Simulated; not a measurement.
# Zr2N3: a trial structure relaxed, part 2 of 3

Aim: relax Zr2N3 from this start, A-type sesquioxide type (P-3m1, No. 164), and see where it ends.

DFT PBE, scalar-relativistic, plane waves, PAW. The steps go on from the part before.

## Step 4: The relaxation

input.yaml reads:

```yaml
crystal:
  lattice:
    - [3.5005202982, 0.0, 0.0]
    - [-1.7502601491, 3.0315395047, 0.0]
    - [0.0, 0.0, 5.7830096134]
  atoms:
    - { symbol: Zr, position: [0.3333333333, 0.6666666667, 0.2513999651] }
    - { symbol: Zr, position: [0.6666666667, 0.3333333333, 0.7486000349] }
    - { symbol: "N", position: [0.0, 0.0, 0.0] }
    - { symbol: "N", position: [0.3333333333, 0.6666666667, 0.6459065088] }
    - { symbol: "N", position: [0.6666666667, 0.3333333333, 0.3540934912] }
basis:
  ecutwfc: 420
kpoints:
  mp_grid: { grid: [12, 12, 8] }
hamiltonian:
  xc: pbe
scf:
  occupations: { method: gaussian, width: 0.1 }
output:
  forces: true
  stress: true
  eigenvalues: true
relax:
  adjacent_minimum: "off"
  f_tol: 0.01
  max_steps: 80
  cell: { stress_tol: 0.05 }
```

Started as:

```sh
$ dft run input.yaml --threads 1 --pin off --max-ram 2560MiB --backend cpu --events-out ev --progress --plain --runs-dir out
```

Log:

```text
Warning: RAYON_NUM_THREADS=1 ignored (pool sized by the plan → 1); use --threads N
Engine: dft, x86_64-unknown-linux-gnu
Pseudopotentials: kind: paw
Pseudopotential: Zr, paw, valence charge 12, recommended cutoff 420 eV (normal), Zr.paw
Pseudopotential: N, paw, valence charge 5, recommended cutoff 420 eV (normal), N.paw
Functional definition: PBE
  parameter kappa = 0.804
  parameter beta = 0.06672455060314922
  exchange = pbe_x(kappa = kappa, mu = beta*pi^2/3)
  correlation = pbe_c(beta = beta)
Crystal: 5 atoms, lattice volume = 61.369 Å³
Basis set: ecut = 420 eV, 1189 PW (Γ), exchange–correlation on 48×48×80 points (8 copies of the dense FFT grid, shifted against one another)
Bands: 25, of which v1, the nominal top of the filled ones, is band 20 counted from 1 (19 counted from 0)
Symmetry: 12 space group operations
Space group: P-3m1 (ITA 164), of the structure as read, at distance tolerance 3.9e-5 Å
k-points: 131 of 1152
Non-local potential: Zr, projectors of the file, l = 0: 3, l = 1: 2, l = 2: 2, l = 3: 2
Non-local potential: N, projectors of the file, l = 0: 2, l = 1: 2, l = 2: 1
PAW form: soft (Blöchl's): semilocal exchange-correlation on the pseudo side does not see the compensation charge
PAW one-centre angular grid: Zr, 590 points (default); XC on 64 Gauss nodes
PAW one-centre angular grid: N, 110 points (default); XC on 64 Gauss nodes
Initial density: superposition of atomic densities (neutral atoms: chi_scale 0, normalization atom), corrected by the library's trained network
Initial wavefunctions: pseudopotential atomic-orbital guess
Functional: x = pbe(κ = 0.804, μ = 0.2195149727645171), c = pbe(β = 0.06672455060314922)
SCF iter   1: F=—  HF=-9525.361581 eV  |F-HF|=—  |Δ(HF+E_count)|=         —  Δρ=7.24e-3  dr2=1.07e-2  ethr=1.77e-3  ⟨swp⟩=4.6  Hψ=13751  notcnv=0
preconditioner: auto → Kerker (q_TF=auto, 2.530 Å⁻¹)  [metal: Δε(μ)=0.005 eV  Ē_g=16.071 eV  σ=0.100 eV  W_gap=0.03  n_scr=22 (ndim 8)  ℏωp=28.0 eV  f_vac=0.002  D(μ)=3.82/eV (n_scr^D=36)]
SCF iter   2: F=—  HF=-9525.360770 eV  |F-HF|=—  |Δ(HF+E_count)|=   8.11e-4  Δρ=3.62e-3  dr2=3.34e-3  ethr=2.75e-5  ⟨swp⟩=1.0  Hψ=4325  notcnv=0
SCF iter   3: F=—  HF=-9525.360944 eV  |F-HF|=—  |Δ(HF+E_count)|=   1.74e-4  Δρ=4.88e-4  dr2=2.17e-4  ethr=8.57e-6  ⟨swp⟩=2.7  Hψ=5373  notcnv=0
SCF iter   4: F=—  HF=-9525.360956 eV  |F-HF|=—  |Δ(HF+E_count)|=   1.21e-5  Δρ=1.43e-4  dr2=2.98e-5  ethr=5.55e-7  ⟨swp⟩=2.6  Hψ=5028  notcnv=0
SCF iter   5: F=—  HF=-9525.360897 eV  |F-HF|=—  |Δ(HF+E_count)|=   5.94e-5  Δρ=4.98e-5  dr2=4.18e-6  ethr=7.63e-8  ⟨swp⟩=2.8  Hψ=5086  notcnv=0
SCF iter   6: F=—  HF=-9525.360897 eV  |F-HF|=—  |Δ(HF+E_count)|=   3.21e-7  Δρ=1.56e-5  dr2=3.20e-7  ethr=1.07e-8  ⟨swp⟩=2.1  Hψ=4228  notcnv=0
SCF iter   7: F=-9525.360897 eV  HF=-9525.360897 eV  |F-HF|=1.18e-8  |Δ(HF+E_count)|=   1.55e-8  Δρ=4.89e-6  dr2=2.57e-8  ethr=2.56e-10  ⟨swp⟩=7.1  Hψ=12083  notcnv=0
SCF 1 converged in 7 iterations: F = -9525.360897 eV  dr2 = 2.57e-8
relax step   1: F+E_penalty+E_count = -9525.36089699 eV  Δ(F+E_penalty+E_count) = +0.000e0 eV  max|allowed force component| = 6.112e-2 eV/Å  Δτ_max = 0.0000 Å  P = -0.073 GPa  Ω = 61.369 Å³  (7 SCF iters, dr2 threshold 1.00e-7 eV, accepted)
Crystal: 5 atoms, lattice volume = 61.246 Å³
Initial density: handed on by an earlier stage of this run
Initial wavefunctions: those handed on with the density
iter 1 solved again at ethr=7.93e-6 eV; its pass at ethr=3.10e-3 eV (dr2=3.09e-3 eV) is discarded
SCF iter   1: F=—  HF=-9525.361886 eV  |F-HF|=—  |Δ(HF+E_count)|=         —  Δρ=1.54e-3  dr2=2.94e-3  ethr=7.93e-6  ⟨swp⟩=1.0  Hψ=15103  notcnv=0
preconditioner: auto → Kerker (q_TF=auto, 2.531 Å⁻¹)  [metal: Δε(μ)=0.006 eV  Ē_g=16.068 eV  σ=0.100 eV  W_gap=0.03  n_scr=22 (ndim 8)  ℏωp=28.1 eV  f_vac=0.000  D(μ)=3.90/eV (n_scr^D=36)]
SCF iter   2: F=—  HF=-9525.361610 eV  |F-HF|=—  |Δ(HF+E_count)|=   2.76e-4  Δρ=6.44e-4  dr2=7.42e-4  ethr=7.53e-6  ⟨swp⟩=1.0  Hψ=3275  notcnv=0
SCF iter   3: F=—  HF=-9525.361509 eV  |F-HF|=—  |Δ(HF+E_count)|=   1.01e-4  Δρ=1.45e-4  dr2=5.04e-5  ethr=1.90e-6  ⟨swp⟩=1.5  Hψ=3358  notcnv=0
SCF iter   4: F=—  HF=-9525.361440 eV  |F-HF|=—  |Δ(HF+E_count)|=   6.90e-5  Δρ=5.52e-5  dr2=4.01e-6  ethr=1.29e-7  ⟨swp⟩=2.1  Hψ=4270  notcnv=0
SCF iter   5: F=—  HF=-9525.361439 eV  |F-HF|=—  |Δ(HF+E_count)|=   8.32e-7  Δρ=2.40e-5  dr2=7.28e-7  ethr=1.03e-8  ⟨swp⟩=2.0  Hψ=4301  notcnv=0
SCF iter   6: F=-9525.361439 eV  HF=-9525.361439 eV  |F-HF|=1.64e-8  |Δ(HF+E_count)|=   6.67e-8  Δρ=6.15e-6  dr2=3.17e-8  ethr=5.99e-10  ⟨swp⟩=4.8  Hψ=12328  notcnv=0
SCF 2 converged in 6 iterations: F = -9525.361439 eV  dr2 = 3.17e-8
relax step   2: F+E_penalty+E_count = -9525.36143901 eV  Δ(F+E_penalty+E_count) = -5.420e-4 eV  max|allowed force component| = 1.830e-2 eV/Å  Δτ_max = 0.0053 Å  P = +0.163 GPa  Ω = 61.246 Å³  energy of the carried Pulay correction = +3.593e-4 eV  (6 SCF iters, dr2 threshold 2.33e-7 eV, accepted)
Crystal: 5 atoms, lattice volume = 61.299 Å³
iter 1 solved again at ethr=8.77e-8 eV; its pass at ethr=3.10e-3 eV (dr2=3.42e-5 eV) is discarded
SCF iter   1: F=—  HF=-9525.361522 eV  |F-HF|=—  |Δ(HF+E_count)|=         —  Δρ=2.51e-4  dr2=3.34e-5  ethr=8.77e-8  ⟨swp⟩=2.5  Hψ=17994  notcnv=0
preconditioner: auto → Kerker (q_TF=auto, 2.530 Å⁻¹)  [metal: Δε(μ)=0.006 eV  Ē_g=16.068 eV  σ=0.100 eV  W_gap=0.03  n_scr=22 (ndim 8)  ℏωp=28.1 eV  f_vac=0.000  D(μ)=3.93/eV (n_scr^D=36)]
SCF iter   2: F=—  HF=-9525.361461 eV  |F-HF|=—  |Δ(HF+E_count)|=   6.14e-5  Δρ=1.35e-4  dr2=1.06e-5  ethr=8.57e-8  ⟨swp⟩=1.0  Hψ=3275  notcnv=0
SCF iter   3: F=—  HF=-9525.361460 eV  |F-HF|=—  |Δ(HF+E_count)|=   7.43e-7  Δρ=2.33e-5  dr2=6.87e-7  ethr=2.71e-8  ⟨swp⟩=2.0  Hψ=4184  notcnv=0
iter 4 did not close the SCF: its close was put off for the readings that it lacked (scf_convergence_deferred on its scf_iter line)
SCF iter   4: F=-9525.361460 eV  HF=-9525.361460 eV  |F-HF|=6.65e-8  |Δ(HF+E_count)|=   9.25e-8  Δρ=8.50e-6  dr2=1.16e-7  ethr=1.76e-9  ⟨swp⟩=2.1  Hψ=4217  notcnv=0
iter 5 did not close the SCF: its close was put off for the readings that it lacked (scf_convergence_deferred on its scf_iter line)
SCF iter   5: F=-9525.361460 eV  HF=-9525.361460 eV  |F-HF|=8.60e-10  |Δ(HF+E_count)|=   1.79e-8  Δρ=4.02e-6  dr2=1.35e-8  ethr=2.97e-10  ⟨swp⟩=2.1  Hψ=4310  notcnv=0
SCF iter   6: F=-9525.361460 eV  HF=-9525.361460 eV  |F-HF|=9.30e-10  |Δ(HF+E_count)|=   1.58e-9  Δρ=1.38e-6  dr2=2.61e-9  ethr=3.47e-11  ⟨swp⟩=1.8  Hψ=8793  notcnv=0
SCF 3 converged in 6 iterations: F = -9525.361460 eV  dr2 = 2.61e-9
relax step   3: F+E_penalty+E_count = -9525.36145999 eV  Δ(F+E_penalty+E_count) = -2.098e-5 eV  max|allowed force component| = 2.047e-2 eV/Å  Δτ_max = 0.0013 Å  P = +0.058 GPa  Ω = 61.299 Å³  energy of the carried Pulay correction = +2.036e-4 eV  (6 SCF iters, dr2 threshold 5.00e-7 eV, accepted)
Crystal: 5 atoms, lattice volume = 61.314 Å³
iter 1 solved again at ethr=8.57e-7 eV; its pass at ethr=3.10e-3 eV (dr2=3.34e-4 eV) is discarded
SCF iter   1: F=—  HF=-9525.361522 eV  |F-HF|=—  |Δ(HF+E_count)|=         —  Δρ=7.15e-4  dr2=3.61e-4  ethr=8.57e-7  ⟨swp⟩=2.4  Hψ=17528  notcnv=0
preconditioner: auto → Kerker (q_TF=auto, 2.530 Å⁻¹)  [metal: Δε(μ)=0.016 eV  Ē_g=16.068 eV  σ=0.100 eV  W_gap=0.09  n_scr=22 (ndim 8)  ℏωp=28.1 eV  f_vac=0.000  D(μ)=3.90/eV (n_scr^D=36)]
SCF iter   2: F=—  HF=-9525.361458 eV  |F-HF|=—  |Δ(HF+E_count)|=   6.36e-5  Δρ=3.30e-4  dr2=9.70e-5  ethr=8.57e-7  ⟨swp⟩=1.0  Hψ=3276  notcnv=0
SCF iter   3: F=—  HF=-9525.361371 eV  |F-HF|=—  |Δ(HF+E_count)|=   8.76e-5  Δρ=7.39e-5  dr2=8.28e-6  ethr=2.49e-7  ⟨swp⟩=2.1  Hψ=4318  notcnv=0
SCF iter   4: F=—  HF=-9525.361369 eV  |F-HF|=—  |Δ(HF+E_count)|=   1.96e-6  Δρ=2.58e-5  dr2=7.25e-7  ethr=2.12e-8  ⟨swp⟩=2.0  Hψ=4279  notcnv=0
iter 5 did not close the SCF: its close was put off for the readings that it lacked (scf_convergence_deferred on its scf_iter line)
SCF iter   5: F=-9525.361369 eV  HF=-9525.361369 eV  |F-HF|=6.54e-8  |Δ(HF+E_count)|=   1.42e-7  Δρ=8.73e-6  dr2=1.13e-7  ethr=1.86e-9  ⟨swp⟩=2.0  Hψ=4741  notcnv=0
SCF iter   6: F=-9525.361369 eV  HF=-9525.361369 eV  |F-HF|=1.18e-8  |Δ(HF+E_count)|=   1.53e-8  Δρ=3.17e-6  dr2=1.89e-8  ethr=2.91e-10  ⟨swp⟩=2.1  Hψ=11511  notcnv=0
SCF 4 converged in 6 iterations: F = -9525.361369 eV  dr2 = 1.89e-8
relax step   4: F+E_penalty+E_count = -9525.36136862 eV  Δ(F+E_penalty+E_count) = +9.137e-5 eV  max|allowed force component| = 4.221e-2 eV/Å  Δτ_max = 0.0036 Å  P = +0.142 GPa  Ω = 61.314 Å³  energy of the carried Pulay correction = +1.613e-4 eV  (6 SCF iters, dr2 threshold 1.39e-7 eV, rejected (line search))
Crystal: 5 atoms, lattice volume = 61.321 Å³
iter 1 solved again at ethr=2.33e-7 eV; its pass at ethr=3.10e-3 eV (dr2=9.09e-5 eV) is discarded
SCF iter   1: F=—  HF=-9525.361563 eV  |F-HF|=—  |Δ(HF+E_count)|=         —  Δρ=4.18e-4  dr2=1.01e-4  ethr=2.33e-7  ⟨swp⟩=2.3  Hψ=17715  notcnv=0
preconditioner: auto → Kerker (q_TF=auto, 2.530 Å⁻¹)  [metal: Δε(μ)=0.008 eV  Ē_g=16.066 eV  σ=0.100 eV  W_gap=0.05  n_scr=22 (ndim 8)  ℏωp=28.1 eV  f_vac=0.000  D(μ)=3.93/eV (n_scr^D=36)]
SCF iter   2: F=—  HF=-9525.361542 eV  |F-HF|=—  |Δ(HF+E_count)|=   2.09e-5  Δρ=2.06e-4  dr2=3.04e-5  ethr=2.33e-7  ⟨swp⟩=1.0  Hψ=3277  notcnv=0
SCF iter   3: F=—  HF=-9525.361471 eV  |F-HF|=—  |Δ(HF+E_count)|=   7.07e-5  Δρ=3.91e-5  dr2=1.83e-6  ethr=7.80e-8  ⟨swp⟩=2.0  Hψ=4484  notcnv=0
SCF iter   4: F=—  HF=-9525.361471 eV  |F-HF|=—  |Δ(HF+E_count)|=   1.19e-7  Δρ=1.07e-5  dr2=8.88e-8  ethr=4.68e-9  ⟨swp⟩=2.0  Hψ=4371  notcnv=0
SCF iter   5: F=—  HF=-9525.361471 eV  |F-HF|=—  |Δ(HF+E_count)|=   6.03e-9  Δρ=3.30e-6  dr2=2.40e-8  ethr=2.28e-10  ⟨swp⟩=2.4  Hψ=4626  notcnv=0
SCF iter   6: F=—  HF=-9525.361471 eV  |F-HF|=—  |Δ(HF+E_count)|=   3.21e-9  Δρ=1.35e-6  dr2=2.71e-9  ethr=6.15e-11  ⟨swp⟩=2.1  Hψ=4302  notcnv=0
SCF iter   7: F=—  HF=-9525.361471 eV  |F-HF|=—  |Δ(HF+E_count)|=  2.76e-10  Δρ=4.80e-7  dr2=1.86e-10  ethr=6.95e-12  ⟨swp⟩=2.0  Hψ=4557  notcnv=0
SCF iter   8: F=-9525.361471 eV  HF=-9525.361471 eV  |F-HF|=3.64e-12  |Δ(HF+E_count)|=  5.82e-11  Δρ=1.16e-7  dr2=1.06e-11  ethr=1.00e-12  ⟨swp⟩=4.0  Hψ=10494  notcnv=0
SCF 5 converged in 8 iterations: F = -9525.361471 eV  dr2 = 1.06e-11
relax step   5: F+E_penalty+E_count = -9525.36147083 eV  Δ(F+E_penalty+E_count) = -1.084e-5 eV  max|allowed force component| = 2.497e-3 eV/Å  Δτ_max = 0.0010 Å  P = +0.022 GPa  Ω = 61.321 Å³  energy of the carried Pulay correction = +1.404e-4 eV  (8 SCF iters, accepted)
Crystal: 5 atoms, lattice volume = 61.331 Å³
iter 1 solved again at ethr=1.13e-7 eV; its pass at ethr=3.10e-3 eV (dr2=4.41e-5 eV) is discarded
SCF iter   1: F=—  HF=-9525.361517 eV  |F-HF|=—  |Δ(HF+E_count)|=         —  Δρ=2.08e-4  dr2=4.40e-5  ethr=1.13e-7  ⟨swp⟩=2.4  Hψ=17040  notcnv=0
preconditioner: auto → Kerker (q_TF=auto, 2.530 Å⁻¹)  [metal: Δε(μ)=0.012 eV  Ē_g=16.065 eV  σ=0.100 eV  W_gap=0.07  n_scr=22 (ndim 8)  ℏωp=28.1 eV  f_vac=0.000  D(μ)=3.91/eV (n_scr^D=36)]
SCF iter   2: F=—  HF=-9525.361452 eV  |F-HF|=—  |Δ(HF+E_count)|=   6.47e-5  Δρ=7.83e-5  dr2=9.21e-6  ethr=1.13e-7  ⟨swp⟩=1.0  Hψ=3275  notcnv=0
SCF iter   3: F=—  HF=-9525.361450 eV  |F-HF|=—  |Δ(HF+E_count)|=   1.46e-6  Δρ=2.27e-5  dr2=1.00e-6  ethr=2.36e-8  ⟨swp⟩=1.0  Hψ=3279  notcnv=0
SCF iter   4: F=—  HF=-9525.361450 eV  |F-HF|=—  |Δ(HF+E_count)|=   1.92e-7  Δρ=1.05e-5  dr2=1.08e-7  ethr=2.56e-9  ⟨swp⟩=2.0  Hψ=4228  notcnv=0
iter 5 did not close the SCF: its close was put off for the readings that it lacked (scf_convergence_deferred on its scf_iter line)
SCF iter   5: F=-9525.361450 eV  HF=-9525.361450 eV  |F-HF|=5.49e-9  |Δ(HF+E_count)|=   2.62e-8  Δρ=3.79e-6  dr2=1.27e-8  ethr=2.77e-10  ⟨swp⟩=2.0  Hψ=4609  notcnv=0
SCF iter   6: F=-9525.361450 eV  HF=-9525.361450 eV  |F-HF|=1.33e-9  |Δ(HF+E_count)|=   1.95e-9  Δρ=1.29e-6  dr2=2.14e-9  ethr=3.25e-11  ⟨swp⟩=2.0  Hψ=10759  notcnv=0
SCF 6 converged in 6 iterations: F = -9525.361450 eV  dr2 = 2.14e-9
relax step   6: F+E_penalty+E_count = -9525.36145010 eV  Δ(F+E_penalty+E_count) = +2.073e-5 eV  max|allowed force component| = 7.284e-4 eV/Å  Δτ_max = 0.0003 Å  P = +0.001 GPa  Ω = 61.331 Å³  energy of the carried Pulay correction = +1.099e-4 eV  (6 SCF iters, dr2 threshold 1.83e-8 eV, accepted)
Initial wavefunctions: pseudopotential atomic-orbital guess (no wavefunctions were taken with the density)
iter 1 solved again at ethr=6.86e-9 eV; its pass at ethr=3.10e-3 eV (dr2=2.67e-6 eV) is discarded
SCF iter   1: F=—  HF=-9525.361324 eV  |F-HF|=—  |Δ(HF+E_count)|=         —  Δρ=1.27e-5  dr2=1.31e-8  ethr=6.86e-9  ⟨swp⟩=3.2  Hψ=23904  notcnv=0
preconditioner: auto → Kerker (q_TF=auto, 2.530 Å⁻¹)  [metal: Δε(μ)=0.011 eV  Ē_g=16.066 eV  σ=0.100 eV  W_gap=0.06  n_scr=22 (ndim 8)  ℏωp=28.1 eV  f_vac=0.000  D(μ)=3.92/eV (n_scr^D=36)]
SCF iter   2: F=—  HF=-9525.361263 eV  |F-HF|=—  |Δ(HF+E_count)|=   6.05e-5  Δρ=6.44e-6  dr2=3.33e-9  ethr=3.36e-11  ⟨swp⟩=3.0  Hψ=6503  notcnv=0
SCF iter   3: F=—  HF=-9525.361263 eV  |F-HF|=—  |Δ(HF+E_count)|=   1.49e-8  Δρ=1.60e-6  dr2=4.65e-10  ethr=8.54e-12  ⟨swp⟩=2.0  Hψ=4792  notcnv=0
SCF iter   4: F=—  HF=-9525.361263 eV  |F-HF|=—  |Δ(HF+E_count)|=  9.06e-10  Δρ=3.38e-7  dr2=1.04e-10  ethr=1.19e-12  ⟨swp⟩=2.0  Hψ=4476  notcnv=0
iter 5 did not close the SCF: its close was put off for the readings that it lacked (scf_convergence_deferred on its scf_iter line)
SCF iter   5: F=-9525.361263 eV  HF=-9525.361263 eV  |F-HF|=9.09e-12  |Δ(HF+E_count)|=  1.64e-11  Δρ=1.59e-7  dr2=3.52e-11  ethr=1.00e-12  ⟨swp⟩=1.0  Hψ=3275  notcnv=0
iter 6 did not close the SCF: its close was put off for the readings that it lacked (scf_convergence_deferred on its scf_iter line)
SCF iter   6: F=-9525.361263 eV  HF=-9525.361263 eV  |F-HF|=0.00e0  |Δ(HF+E_count)|=  5.46e-12  Δρ=4.02e-8  dr2=1.87e-12  ethr=1.00e-12  ⟨swp⟩=1.0  Hψ=3275  notcnv=0
iter 7 did not close the SCF: its close was put off for the readings that it lacked (scf_convergence_deferred on its scf_iter line)
SCF iter   7: F=-9525.361263 eV  HF=-9525.361263 eV  |F-HF|=1.82e-12  |Δ(HF+E_count)|=    0.00e0  Δρ=2.50e-8  dr2=1.79e-13  ethr=1.00e-12  ⟨swp⟩=1.0  Hψ=3275  notcnv=0
iter 8 did not close the SCF: its close was put off for the readings that it lacked (scf_convergence_deferred on its scf_iter line)
SCF iter   8: F=-9525.361263 eV  HF=-9525.361263 eV  |F-HF|=0.00e0  |Δ(HF+E_count)|=    0.00e0  Δρ=1.42e-8  dr2=4.67e-14  ethr=1.00e-12  ⟨swp⟩=1.0  Hψ=3275  notcnv=0
SCF iter   9: F=-9525.361263 eV  HF=-9525.361263 eV  |F-HF|=1.82e-12  |Δ(HF+E_count)|=  1.82e-12  Δρ=4.09e-9  dr2=3.43e-15  ethr=1.00e-12  ⟨swp⟩=1.0  Hψ=7074  notcnv=0
SCF 7 converged in 9 iterations: F = -9525.361263 eV  dr2 = 3.43e-15
relax step   7: F+E_penalty+E_count = -9525.36126305 eV  Δ(F+E_penalty+E_count) = +1.870e-4 eV  max|allowed force component| = 7.162e-4 eV/Å  Δτ_max = 0.0000 Å  P = -0.003 GPa  Ω = 61.331 Å³  stress off target by 1.79e-2 GPa  SCF on the basis re-selected at this cell (its energy is not comparable with the rows above)  (9 SCF iters)
basis re-selected at this cell: Δ(F+E_penalty+E_count) = +1.870e-4 eV, ΔP = -0.004 GPa vs the last step (what re-selecting the basis moved, of the pressure what is left beyond the Pulay correction that the steps carried, after the strain that the cell walked since its last selection, with what the two solves' SCF thresholds leave and, on support functions, any second-order correction that the steps lacked; it is no measure of the basis error at this ecutwfc). This SCF's stress stands 1.79e-2 GPa from its target on what of the cell is left free (relax.cell.stress_tol is 5.00e-2 GPa) and its largest allowed force component is 7.16e-4 eV/Å (relax.f_tol is 1.00e-2 eV/Å): within both
SCF converged after 9 iterations
Free energy (F): -9525.361263 eV
Harris-Foulkes:  -9525.361263 eV  (|F-HF|=1.82e-12)
Internal energy: -9525.341684 eV  (E = F + TS)
E sigma→0 (E₀):  -9525.351474 eV
Entropy (-TS):   -0.019579 eV (-3.916 meV/atom)
Fermi energy:    12.638429 eV
--- Per-component energies (eV) ---
  E_band       = -122.451948
  E_kinetic    = 1058.780111
  E_local      = -1645.998583  (includes V_loc(G=0)·N_el)
  E_nonlocal   = 291.219028
  E_hartree    = 501.017240
  E_xc         = -506.299534
  E_vxc        = -614.490672  (∫ρ·V_xc dr)
  E_paw        = -6286.705669  (= ΣΔE_a)
  E_vpaw       = -213.996648  (= ΣTr[D̂ρ^β])
  E_aug_tail   = 0.000334  (compensation charges beyond the density's cutoff)
  E_ewald      = -2937.354613
  E_smearing   = -0.019579  (= −TS)
  E_closure    = 0.000000  (closes the sum)
  Σ components = -9525.361263   (vs F -9525.361263, Δ=0.00e0)
--- Forces (eV/Å), atoms counted from 1 ---
  atom   1  Zr     0.00000000     0.00000000    -0.00071620
  atom   2  Zr     0.00000000    -0.00000000     0.00071620
  atom   3  N      0.00000000     0.00000000     0.00000000
  atom   4  N      0.00000000     0.00000000    -0.00031076
  atom   5  N     -0.00000000    -0.00000000     0.00031076
  max |Σ_I F_I| component: 7.40e-17 eV/Å
--- Stress (GPa, compression-positive) ---
        0.004704       0.000000       0.000000
        0.000000       0.004704       0.000000
       -0.000000       0.000000      -0.017935
  P = ⅓ Tr σ = -0.0028 GPa (-0.028 kbar)
--- Band table (eV; the first three rows and the last of 131) ---
  k-point 0: bands = ["-35.1870", "-35.1351", "-13.6271", "-13.0883", "-13.0883", "-13.0555", "-13.0236", "-13.0236", "-1.4543", "0.0737", "1.0379", "8.9978", "9.1900", "9.1900", "9.1991", "9.1991", "10.2837", "12.5872", "12.5872", "13.6141", "15.2568", "15.2568", "15.9573", "17.5030", "17.5030"]
  k-point 1: bands = ["-35.1851", "-35.1370", "-13.6078", "-13.0861", "-13.0861", "-13.0777", "-13.0258", "-13.0258", "-1.3988", "0.0102", "1.0520", "8.7990", "8.9670", "8.9670", "9.4346", "9.4346", "10.5379", "12.5859", "12.5859", "13.4514", "15.3338", "15.3338", "15.9903", "17.3537", "17.3537"]
  k-point 2: bands = ["-35.1796", "-35.1426", "-13.5528", "-13.1398", "-13.0801", "-13.0801", "-13.0318", "-13.0318", "-1.2405", "-0.1650", "1.0837", "8.4644", "8.7838", "8.7838", "9.6457", "9.6457", "11.0352", "12.5919", "12.5919", "13.0637", "15.5311", "15.5311", "16.0722", "17.0063", "17.0063"]
  k-point 130: bands = ["-35.1140", "-35.1140", "-13.5941", "-13.5941", "-13.3608", "-13.3549", "-13.1553", "-13.1553", "0.4316", "0.4316", "0.5200", "8.4485", "8.4485", "9.0777", "10.4857", "11.1765", "11.1765", "11.9019", "11.9019", "12.1568", "15.6508", "16.1413", "17.9316", "17.9316", "18.2957"]
--- Relaxed structure (6 steps of the walk, 5 accepted, 1 SCFs on fresh bases) ---
  F+E_penalty+E_count = -9525.36126305 eV   max|allowed force component| = 7.162e-4 eV/Å   (the final SCF, on the basis selected at the relaxed cell)
  cell:  # Å, volume = 61.3313 Å³
    - [3.4965034959340366, 1.823133875307162e-33, 2.3965463910378347e-19]
    - [-1.7482517479670183, 3.0280608518999754, -1.1982731955188817e-19]
    - [3.959197387161859e-19, -4.706086448083414e-33, 5.792733900374993]
  atoms:
    - { symbol: Zr, position: [0.3333333333333333, 0.6666666666666666, 0.25054632130793747] }
    - { symbol: Zr, position: [0.6666666666666666, 0.3333333333333333, 0.7494536786920628] }
    - { symbol: N, position: [-4.061433028771525e-35, -1.0045644201036194e-34, 2.897817305224548e-70] }
    - { symbol: N, position: [0.3333333333333333, 0.6666666666666666, 0.6460598384650292] }
    - { symbol: N, position: [0.6666666666666666, 0.3333333333333333, 0.35394016153497077] }
```

It took 76 s on 1 thread of Intel Xeon Platinum 8375C at 2.90GHz (Ice Lake), shared host; peak memory 0.51 GiB.

The steps of the relaxation:

```csv
step,energy from step 1 (eV/cell),largest force component (eV/Å),pressure (GPa),volume (Å³)
1,0.0000,0.0611,-0.07,61.37
2,-0.0005,0.0183,0.16,61.25
3,-0.0006,0.0205,0.06,61.30
4,-0.0005,0.0422,0.14,61.31
5,-0.0006,0.0025,0.02,61.32
6,-0.0006,0.0007,0.00,61.33
7,-0.0004,0.0007,0.00,61.33
```

Step 1 is the start. Step 7 repeats the geometry before it on a plane-wave basis chosen anew for that cell, so its energy need not be comparable with the rows above. Step 4 was tried and not accepted.

|  | before | after | change |
| --- | --- | --- | --- |
| a (Å) | 3.501 | 3.497 | -0.1 % |
| b (Å) | 3.501 | 3.497 | -0.1 % |
| c (Å) | 5.783 | 5.793 | +0.2 % |
| volume (Å³/atom) | 12.27 | 12.27 | -0.1 % |
| shortest distance (Å) | 2.106 | 2.106 | 0.0 % |
| space group (0.01 Å) | P-3m1 | P-3m1 | same |

Forces and stress were held to the start's 12 operations: a distortion of lower symmetry was not tested.

(Continued in part 3 of 3.)
